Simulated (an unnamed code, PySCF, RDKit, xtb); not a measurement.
**Isomers of C4H7BrOSi, a sample narrowed down**

A sample of isomers of C4H7BrOSi is drawn. Aim: find which of them has the lowest free energy at 298.15 K, then its properties. The sample is small against all isomers, and the most stable one of this formula need not be in it.

Plan: many cheap relaxations first (GFN2-xTB), then density-functional screening, relaxation at r2SCAN-D4/def2-SVP, vibrations (at GFN2-xTB) and a final energy. The numbers are computed, not measured.

1 further run of the same task is left out (set aside as unsound or not needed).

## (1) Drawing up candidates

Isomers were taken from a list of plausible structures; this is a sample, not all of them. That gives 12 candidates.

```tsv
label	SMILES	spin
c074	C=CC(=C)O[SiH2]Br	singlet
c253	C/C([SiH3])=C/C(=O)Br	singlet
c311	CC1=C(CBr)O[SiH2]1	singlet
c332	O=C=C(Br)CC[SiH3]	singlet
c351	C[Si@H](O)C#CCBr	singlet
c410	C=C(CC=O)[SiH2]Br	singlet
c434	C=C(CBr)C(=O)[SiH3]	singlet
c500	O=C1C[SiH2][C@@H]1CBr	singlet
c622	C=C[SiH2]OC(=C)Br	singlet
c756	CC1=C(Br)[SiH2]CO1	singlet
c806	C/C=C(\C=O)[SiH2]Br	singlet
c824	O=C1CC([SiH3])(Br)C1	singlet
```

Candidates are built by distance geometry, with a force field where one applies, in up to four conformers (letters a to d).

## (2) Search with GFN2-xTB

All 27 starts are relaxed the same way. One of them, c311a (taken from a list of plausible isomers, embedded by distance geometry and MMFF94), in full:

File start.xyz:

```xyz
14
c311a
C     -1.404448     0.300380     0.896425
C     -1.264437    -0.621480    -0.345606
C     -0.279320    -1.121523    -1.069714
C      1.323178    -1.019184    -0.845542
Br     1.803886    -2.275170     0.554692
O     -0.884414    -1.780402    -2.008745
Si    -2.429720    -1.435565    -1.471791
H     -0.696237     1.103803     0.852526
H     -2.407018     0.718414     0.995945
H     -1.189619    -0.336565     1.820513
H      1.865563    -1.259710    -1.745945
H      1.552823     0.014551    -0.482339
H     -3.084554    -2.649166    -0.937372
H     -3.167582    -0.558464    -2.436545
```

On the command line:

```sh
xtb start.xyz --gfn 2 --opt
```

Output, shortened:

```text
* xtb version 6.7.1
[...]
          :  # basis functions                  47          :
[...]
          :  # electrons                        40          :
[...]
          :  Hamiltonian                  GFN2-xTB          :
[...]
          :  net charge                          0          :
          :  unpaired electrons                  0          :
[...]
   *** convergence criteria satisfied after 15 iterations ***
[...]
   *** GEOMETRY OPTIMIZATION CONVERGED AFTER 16 ITERATIONS ***
[...]
   *** convergence criteria satisfied after 3 iterations ***
[...]
         ::                     SUMMARY                     ::
         :::::::::::::::::::::::::::::::::::::::::::::::::::::
         :: total energy             -22.005890006877 Eh    ::
         :: gradient norm              0.000607893964 Eh/a0 ::
         :: HOMO-LUMO gap              3.468652890775 eV    ::
         ::.................................................::
         :: SCC energy               -22.227636313322 Eh    ::
         :: -> isotropic ES            0.047603605501 Eh    ::
         :: -> anisotropic ES         -0.000694514485 Eh    ::
         :: -> anisotropic XC         -0.001055448802 Eh    ::
         :: -> dispersion             -0.011078463147 Eh    ::
         :: repulsion energy           0.221746306445 Eh    ::
         :: add. restraining           0.000000000000 Eh    ::
         :: total charge               0.000000000000 e     ::
         :::::::::::::::::::::::::::::::::::::::::::::::::::::
[...]
        20        2.0000           -0.3812336             -10.3739 (HOMO)
        21                         -0.2537630              -6.9052 (LUMO)
[...]
     #   Z          covCN         q      C6AA      α(0)
     1   6          3.753    -0.095    22.381     6.746
     2   6          2.851    -0.146    31.754     9.236
     3   6          3.549     0.113    19.655     6.483
     4   6          3.741     0.018    20.340     6.435
     5  35          0.988    -0.179   189.977    22.223
     6   8          1.635    -0.419    21.235     6.220
     7  14          4.149     0.550    95.468    18.683
     8   1          0.924     0.041     2.435     2.440
     9   1          0.925     0.039     2.458     2.452
    10   1          0.924     0.054     2.269     2.356
    11   1          0.926     0.072     2.064     2.247
    12   1          0.926     0.062     2.175     2.306
    13   1          0.922    -0.051     4.121     3.175
    14   1          0.922    -0.059     4.317     3.249
[...]
     #   Z sym  total        # sym  WBO       # sym  WBO       # sym  WBO
 ---------------------------------------------------------------------------
     1   6      3.997 --     2      1.044     9      0.984     8      0.974
                            10      0.963
     2   6      3.955 --     3      1.776     1      1.044     7      0.883
                             6      0.104
     3   6      3.929 --     2      1.776     4      1.042     6      1.024
     4   6      3.958 --     3      1.042    11      0.974    12      0.967
                             5      0.929
     5  35      1.017 --     4      0.929
     6   8      2.200 --     3      1.024     7      0.969     2      0.104
     7  14      3.680 --     6      0.969     2      0.883    13      0.882
                            14      0.882
     8   1      0.998 --     1      0.974
     9   1      0.998 --     1      0.984
[...]
molecular dipole:
                 x           y           z       tot (Debye)
 q only:       -1.166       0.666      -0.133
   full:       -1.132       0.991      -0.796       4.326
molecular quadrupole (traceless):
[...]
          | TOTAL ENERGY              -22.005890006877 Eh   |
          | GRADIENT NORM               0.000607893964 Eh/α |
          | HOMO-LUMO GAP               3.468652890775 eV   |
           -------------------------------------------------
[...]
```

## (3) What the search left

27 of the 27 relaxations converged; 1 ended on a minimum already found. 26 distinct structures remain, the lowest 22 here:

```tsv
label	start	SMILES after	spin	energy (kcal/mol)
c074a	drawn	C=CC(=C)O[SiH2]Br	singlet	0.0
c074b	drawn	C=CC(=C)O[SiH2]Br	singlet	1.5
c806a	drawn	C/C=C(\C=O)[SiH2]Br	singlet	33.5
c410b	drawn	C=C(CC=O)[SiH2]Br	singlet	33.7
c806b	drawn	C/C=C(\C=O)[SiH2]Br	singlet	35.5
c311a	drawn	[CH3][C]1[SiH2][O][C]1[CH2][Br] ‡	singlet	38.9
c410c	drawn	C=C(CC=O)[SiH2]Br	singlet	40.9
c622b	drawn	C=C[SiH2]OC(=C)Br	singlet	42.5
c622c	drawn	C=C[SiH2]OC(=C)Br	singlet	42.9
c622a	drawn	C=C[SiH2]OC(=C)Br	singlet	43.6
c253a	drawn	C/C([SiH3])=C/C(=O)Br	singlet	48.4
c756a	drawn	CC1=C(Br)[SiH2]CO1	singlet	49.1
c351a	drawn	C[Si@H](O)C#CCBr	singlet	50.4
c824b	drawn	O=C1CC([SiH3])(Br)C1	singlet	52.3
c824a	drawn	O=C1CC([SiH3])(Br)C1	singlet	52.3
c253b	drawn	C/C([SiH3])=C/C(=O)Br	singlet	54.9
c500a	drawn	O=C1C[SiH2][C@@H]1CBr	singlet	55.1
c500d	drawn	O=C1C[SiH2][C@@H]1CBr	singlet	56.2
c500b	drawn	O=C1C[SiH2][C@@H]1CBr	singlet	57.8
c500c	drawn	O=C1C[SiH2][C@@H]1CBr	singlet	59.1
c332c	drawn	O=C=C(Br)CC[SiH3]	singlet	63.7
c332a	drawn	O=C=C(Br)CC[SiH3]	singlet	63.8
```

‡ marks the bonded skeleton alone, with all bonds drawn single: no Lewis structure was assigned that passes a check against the bond lengths.

## (4) Single points on the low minima

A choice of the minima (the low ones first, few conformers of a pattern, up to a cap) and the lowest that fell apart get a single point at r2SCAN-D4/def2-SVP on the tight-binding geometry, and one at HF/STO-3G for comparison. The lowest singlets are also tried as triplets at the same geometry (label ending in t). The first, c074a:

File input.yaml:

```yaml
crystal:
  periodic: [false, false, false]
  atoms:
    - {symbol: C, position_ang: [-1.751417, -0.594637, 0.040825]}
    - {symbol: C, position_ang: [-0.735711, -0.620562, -0.813262]}
    - {symbol: C, position_ang: [0.656685, -0.417982, -0.427547]}
    - {symbol: C, position_ang: [1.663128, -0.446003, -1.299125]}
    - {symbol: Br, position_ang: [1.148513, 0.371776, 3.762591]}
    - {symbol: O, position_ang: [0.843971, -0.195907, 0.895775]}
    - {symbol: Si, position_ang: [2.126614, 0.130548, 1.812751]}
    - {symbol: H, position_ang: [-1.600651, -0.420037, 1.093070]}
    - {symbol: H, position_ang: [-2.765774, -0.747077, -0.283458]}
    - {symbol: H, position_ang: [-0.891890, -0.796434, -1.867610]}
    - {symbol: H, position_ang: [1.483793, -0.624137, -2.342188]}
    - {symbol: H, position_ang: [2.683124, -0.293524, -0.993224]}
    - {symbol: H, position_ang: [3.048697, -0.989459, 1.912115]}
    - {symbol: H, position_ang: [2.761430, 1.393302, 1.473697]}
basis:
  gaussian:
    orbitals: def2-SVP
hamiltonian:
  xc: r2scan
  dispersion: d4
scf:
  lower_state_search: off
```

On the command line:

```sh
dft run input.yaml --threads 4 --pin off --max-ram 7830MiB --events-out events.jsonl --progress --plain --runs-dir runs
```

Output, shortened:

```text
Warning: RAYON_NUM_THREADS=4 ignored (pool sized by the plan → 4); use --threads N
Functional definition: r2SCAN
  name "r2SCAN"
[...]
1722 factors; their error is unknown
[...]
mean field -84213.71878723 eV, -3094.7970833220 hartree, gradient 3.0e-6 eV, S^2 0.000000; 0 other end points of the search recorded, 0 dependent functions left out
reference -84213.71879839 eV, -3094.7970837319 hartree; 44, 44 occupied and 111, 111 virtual orbitals, 1722 factors
Total energy: -84213.82023073 eV, -3094.8008113019 hartree
Checks for a lower state left out: stability, starts, cluster_reference, orbital_swaps, neighbouring_geometries, increment
```

Wall time 2.3 s (4 threads of Arm Neoverse V2, shared host); peak memory 0.22 GiB.

Relative energies in kcal/mol, each column from its lowest structure that stays in one piece:

```tsv
label	SMILES	spin	GFN2-xTB	HF/STO-3G	r2SCAN-D4/def2-SVP
c074b	C=CC(=C)O[SiH2]Br	singlet	1.5	7.9	0.0
c074a	C=CC(=C)O[SiH2]Br	singlet	0.0	7.0	0.8
c806a	C/C=C(\C=O)[SiH2]Br	singlet	33.5	0.0	8.1
c410b	C=C(CC=O)[SiH2]Br	singlet	33.7	6.5	12.5
c074bt	C=CC(=C)O[SiH2]Br	triplet	–	–	71.0
c806at	C/C=C(\C=O)[SiH2]Br	triplet	–	–	74.7
```

## (5) Refinement at r2SCAN-D4/def2-SVP

3 candidates are relaxed at r2SCAN-D4/def2-SVP (chosen among the lowest in one piece, one conformer a pattern). The first, c074b:

File input.yaml:

```yaml
crystal:
  periodic: [false, false, false]
  atoms:
    - {symbol: C, position_ang: [1.798677, 1.759051, -0.211418]}
    - {symbol: C, position_ang: [1.752921, 1.103437, -1.364475]}
    - {symbol: C, position_ang: [1.185989, -0.228967, -1.528778]}
    - {symbol: C, position_ang: [1.203629, -0.895748, -2.680690]}
    - {symbol: Br, position_ang: [2.700998, -1.659225, 1.748621]}
    - {symbol: O, position_ang: [0.608908, -0.767949, -0.416905]}
    - {symbol: Si, position_ang: [0.886622, -2.030295, 0.534348]}
    - {symbol: H, position_ang: [1.399721, 1.341140, 0.697081]}
    - {symbol: H, position_ang: [2.238190, 2.737514, -0.135217]}
    - {symbol: H, position_ang: [2.158925, 1.533652, -2.268551]}
    - {symbol: H, position_ang: [1.631146, -0.461533, -3.564264]}
    - {symbol: H, position_ang: [0.787114, -1.883752, -2.764526]}
    - {symbol: H, position_ang: [1.167659, -3.269666, -0.169150]}
    - {symbol: H, position_ang: [-0.259125, -1.977622, 1.413168]}
basis:
  gaussian:
    orbitals: def2-SVP
hamiltonian:
  xc: r2scan
  dispersion: d4
scf:
  lower_state_search: "off"
relax:
  f_tol: 0.006
```

On the command line:

```sh
dft run input.yaml --threads 4 --pin off --max-ram 7830MiB --events-out events.jsonl --progress --plain --runs-dir runs
```

Output, shortened:

```text
Warning: RAYON_NUM_THREADS=4 ignored (pool sized by the plan → 4); use --threads N
[...]
[... 2 set-up lines as earlier in the session ...]
[...]
1722 factors; their error is unknown
[...]
mean field -84213.74797893 eV, -3094.7981560970 hartree, gradient 9.9e-6 eV, S^2 0.000000; 0 other end points of the search recorded, 0 dependent functions left out
[...]
reference -84213.74799008 eV, -3094.7981565067 hartree; 44, 44 occupied and 111, 111 virtual orbitals, 1722 factors
relax step   1: F+E_penalty+E_count = -84213.85409165 eV  Δ(F+E_penalty+E_count) = +0.000e0 eV  max|allowed force component| = 1.398e0 eV/Å  Δτ_max = 0.0000 Å  (20 SCF iters, accepted)
[...]
relax step   4: F+E_penalty+E_count = -84214.01564285 eV  Δ(F+E_penalty+E_count) = -8.107e-3 eV  max|allowed force component| = 2.745e-1 eV/Å  Δτ_max = 0.0501 Å  (21 SCF iters, accepted)
[...]
Atom 5 at     0.497402    -0.679080    -0.389662 Å, force     0.004146    -0.003656     0.000931 eV/Å
Atom 6 at     0.897895    -2.007643     0.528304 Å, force    -0.000368     0.003648    -0.001463 eV/Å
Atom 7 at     1.278885     1.435484     0.681406 Å, force     0.000592     0.000646    -0.000204 eV/Å
Atom 8 at     2.274677     2.781307    -0.159333 Å, force    -0.001785    -0.000027     0.000118 eV/Å
Atom 9 at     2.300001     1.469642    -2.243452 Å, force    -0.000600    -0.001003     0.002430 eV/Å
Atom 10 at     1.709291    -0.536626    -3.521681 Å, force    -0.000525    -0.001004     0.000686 eV/Å
Atom 11 at     0.684372    -1.896335    -2.729525 Å, force     0.000708    -0.000315    -0.000141 eV/Å
Atom 12 at     1.152857    -3.197094    -0.325118 Å, force    -0.000611    -0.000474     0.000314 eV/Å
Atom 13 at    -0.227031    -2.193653     1.471754 Å, force    -0.000645    -0.000123     0.000550 eV/Å
Dipole moment:    -0.060385    -0.051581    -0.179586 e Å
Checks for a lower state left out: stability, starts, cluster_reference, orbital_swaps, neighbouring_geometries, increment
```

It took 38 s on 4 threads of Arm Neoverse V2, shared host; peak memory 0.24 GiB.

Energy change by step (eV): 0.0000, -0.1337, -0.1534, -0.1616, -0.1685, -0.1731, -0.1749, -0.1751, -0.1754, -0.1754, -0.1755, -0.1755, -0.1755, -0.1755.

After the run. Bond lengths: C1–C2 1.343 Å, C2–C3 1.459 Å, C3–C4 1.348 Å, C3–O6 1.377 Å, Br5–Si7 2.228 Å, O6–Si7 1.664 Å, C1–H8 1.093 Å, C1–H9 1.093 Å, C2–H10 1.096 Å, C4–H11 1.091 Å, C4–H12 1.092 Å, Si7–H13 1.486 Å, Si7–H14 1.480 Å. Some angles: C1–C2–C3 124.4°, C2–C3–C4 123.7°, C2–C3–O6 115.0°, C4–C3–O6 121.2°, C3–O6–Si7 126.6°, Br5–Si7–O6 110.5°, C1–C2–H10 120.5°, C3–C2–H10 115.1°, C2–C1–H8 121.0°, C2–C1–H9 121.1°.

## (6) The relaxed candidates

```tsv
label	spin	r2SCAN-D4/def2-SVP (kcal/mol)	r2SCAN-D4/def2-SVP, relaxed (kcal/mol)	time
c074b	singlet	0.0	0.0	38 s
c806a	singlet	8.1	9.4	43 s
c410b	singlet	12.5	13.4	45 s
```

c074b: Bond lengths: C1–C2 1.343 Å, C2–C3 1.459 Å, C3–C4 1.348 Å, C3–O6 1.377 Å, Br5–Si7 2.228 Å, O6–Si7 1.664 Å, C1–H8 1.093 Å, C1–H9 1.093 Å, C2–H10 1.096 Å, C4–H11 1.091 Å, C4–H12 1.092 Å, Si7–H13 1.486 Å, Si7–H14 1.480 Å. Some angles: C1–C2–C3 124.4°, C2–C3–C4 123.7°, C2–C3–O6 115.0°, C4–C3–O6 121.2°, C3–O6–Si7 126.6°, Br5–Si7–O6 110.5°, C1–C2–H10 120.5°, C3–C2–H10 115.1°, C2–C1–H8 121.0°, C2–C1–H9 121.1°.

c806a: Bond lengths: C1–C2 1.491 Å, C2–C3 1.359 Å, C3–C4 1.474 Å, C4–O6 1.216 Å, C3–Si7 1.880 Å, Br5–Si7 2.235 Å, C1–H8 1.097 Å, C1–H9 1.104 Å, C1–H10 1.104 Å, C2–H11 1.101 Å, C4–H12 1.120 Å, Si7–H13 1.485 Å, Si7–H14 1.491 Å. Some angles: C1–C2–C3 128.8°, C2–C3–C4 123.7°, C2–C3–Si7 121.4°, C4–C3–Si7 114.9°, C3–C4–O6 122.1°, C3–Si7–Br5 110.6°, C1–C2–H11 114.0°, C3–C2–H11 117.2°, C2–C1–H8 114.4°, C2–C1–H9 109.7°.

c410b: Bond lengths: C1–C2 1.343 Å, C2–C3 1.511 Å, C3–C4 1.498 Å, C4–O6 1.212 Å, C2–Si7 1.898 Å, Br5–Si7 2.269 Å, C1–H8 1.098 Å, C1–H9 1.095 Å, C3–H10 1.113 Å, C3–H11 1.106 Å, C4–H12 1.120 Å, Si7–H13 1.486 Å, Si7–H14 1.483 Å. Some angles: C1–C2–C3 120.1°, C1–C2–Si7 121.2°, C3–C2–Si7 118.7°, C2–C3–C4 113.5°, C3–C4–O6 122.6°, C2–Si7–Br5 106.3°, C2–C1–H8 121.5°, C2–C1–H9 121.7°, C2–C3–H10 110.6°, C2–C3–H11 112.8°.

## (7) Are they minima? Harmonic frequencies

The lowest few in one piece go on as finalists. In this search the thermal terms come from GFN2-xTB at its own nearest minimum. The first, c074b:

File start.xyz:

```xyz
14
c074b
C      1.782526     1.807207    -0.214846
C      1.796475     1.087555    -1.348667
C      1.165738    -0.219365    -1.502762
C      1.189097    -0.931321    -2.647392
Br     2.759188    -1.620040     1.690218
O      0.497402    -0.679080    -0.389662
Si     0.897895    -2.007643     0.528304
H      1.278885     1.435484     0.681406
H      2.274677     2.781307    -0.159333
H      2.300001     1.469642    -2.243452
H      1.709291    -0.536626    -3.521681
H      0.684372    -1.896335    -2.729525
H      1.152857    -3.197094    -0.325118
H     -0.227031    -2.193653     1.471754
```

On the command line:

```sh
xtb start.xyz --gfn 2 --ohess tight
```

Output, shortened:

```text
* xtb version 6.7.1
[...]
          :  # basis functions                  47          :
[...]
          :  # electrons                        40          :
[...]
          :  Hamiltonian                  GFN2-xTB          :
[...]
          :  net charge                          0          :
          :  unpaired electrons                  0          :
[...]
   *** convergence criteria satisfied after 16 iterations ***
[...]
   *** GEOMETRY OPTIMIZATION CONVERGED AFTER 20 ITERATIONS ***
[...]
   *** convergence criteria satisfied after 3 iterations ***
[...]
         ::                     SUMMARY                     ::
         :::::::::::::::::::::::::::::::::::::::::::::::::::::
         :: total energy             -22.065404357285 Eh    ::
         :: gradient norm              0.000199688809 Eh/a0 ::
         :: HOMO-LUMO gap              3.698052948329 eV    ::
         ::.................................................::
         :: SCC energy               -22.334612644553 Eh    ::
         :: -> isotropic ES            0.038460599634 Eh    ::
         :: -> anisotropic ES         -0.003545986693 Eh    ::
         :: -> anisotropic XC         -0.010484804446 Eh    ::
         :: -> dispersion             -0.011632216191 Eh    ::
         :: repulsion energy           0.269208287268 Eh    ::
         :: add. restraining           0.000000000000 Eh    ::
         :: total charge              -0.000000000000 e     ::
         :::::::::::::::::::::::::::::::::::::::::::::::::::::
[...]
        20        2.0000           -0.4004193             -10.8960 (HOMO)
        21                         -0.2645184              -7.1979 (LUMO)
[...]
molecular dipole:
                 x           y           z       tot (Debye)
 q only:       -0.224       0.001      -0.441
   full:       -1.381      -0.224      -1.474       5.164
molecular quadrupole (traceless):
[...]
          | TOTAL ENERGY              -22.065404357304 Eh   |
          | TOTAL ENTHALPY            -21.959169379886 Eh   |
          | TOTAL FREE ENERGY         -22.005288474953 Eh   |
          | GRADIENT NORM               0.000199654113 Eh/α |
[...]
```

## (8) Thermal terms of the finalists

As xtb prints them, at 298.15 K, with its own treatment of low modes:

```tsv
label	SMILES	spin	lowest mode (cm⁻¹)	zero-point (kcal/mol)	G − E (kcal/mol)
c074b	C=CC(=C)O[SiH2]Br	singlet	18	60.2	37.7
c806a	C/C=C(\C=O)[SiH2]Br	singlet	33	60.0	37.2
c410b	C=C(CC=O)[SiH2]Br	singlet	44	60.3	38.3
```

## (9) Energies at the top level

Single points at CCSD(T)/def2-SVP + MP2/def2-TZVPP - MP2/def2-SVP on the refined geometries decide the order.

c074b, CCSD(T)/def2-SVP:

File input.yaml:

```yaml
basis:
  gaussian: {orbitals: def2-SVP}
crystal:
  periodic: [false, false, false]
  atoms:
    - symbol: C
      position_ang: [1.782526, 1.807207, -0.214846]
    - symbol: C
      position_ang: [1.796475, 1.087555, -1.348667]
    - symbol: C
      position_ang: [1.165738, -0.219365, -1.502762]
    - symbol: C
      position_ang: [1.189097, -0.931321, -2.647392]
    - symbol: Br
      position_ang: [2.759188, -1.620040, 1.690218]
    - symbol: O
      position_ang: [0.497402, -0.679080, -0.389662]
    - symbol: Si
      position_ang: [0.897895, -2.007643, 0.528304]
    - symbol: H
      position_ang: [1.278885, 1.435484, 0.681406]
    - symbol: H
      position_ang: [2.274677, 2.781307, -0.159333]
    - symbol: H
      position_ang: [2.300001, 1.469642, -2.243452]
    - symbol: H
      position_ang: [1.709291, -0.536626, -3.521681]
    - symbol: H
      position_ang: [0.684372, -1.896335, -2.729525]
    - symbol: H
      position_ang: [1.152857, -3.197094, -0.325118]
    - symbol: H
      position_ang: [-0.227031, -2.193653, 1.471754]
total_charge: 0
correlation: {method: ccsd_t, frozen_orbitals: {Br: 9, C: 1, H: 0, O: 1, Si: 5}}
```

On the command line:

```sh
dft run input.yaml --threads 4 --pin off --max-ram 7830MiB --events-out events.jsonl --progress --plain --runs-dir runs
```

Output, shortened:

```text
Warning: RAYON_NUM_THREADS=4 ignored (pool sized by the plan → 4); use --threads N
Functional definition: HF
  name "HF"
[...]
1542 factors; integrals over basis functions are off by at most 1.4e-3 eV
[...]
mean field -84116.50146988 eV, -3091.2244128055 hartree, gradient 5.7e-6 eV, S^2 0.000000; 0 other end points of the search recorded, 0 dependent functions left out; unrestricted orbitals would lower it
19 core orbitals not correlated: weight in the atoms' cores, before any rotation towards them, 1.000 or more for the frozen orbitals, at most 0.000 for the correlated occupied ones
reference -84116.50146988 eV, -3091.2244128055 hartree; 25, 25 occupied and 111, 111 virtual orbitals, 1542 factors
second order -28.15889422 eV of doubles, -0.00000000 eV of singles
cycle   1  -28.77098591 eV  change   -6.1e-1 eV  update   1.2e-1
[...]
cycle   9  -29.70920565 eV  change   -3.8e-5 eV  update   4.3e-5
perturbative correction -0.97151688 eV, -0.0357025867 hartree
Total energy: -84147.18219241 eV, -3092.3519085623 hartree
```

It took 50 s on 4 threads of Arm Neoverse V2, shared host; peak memory 1.5 GiB.

[end of part 1 of 2]
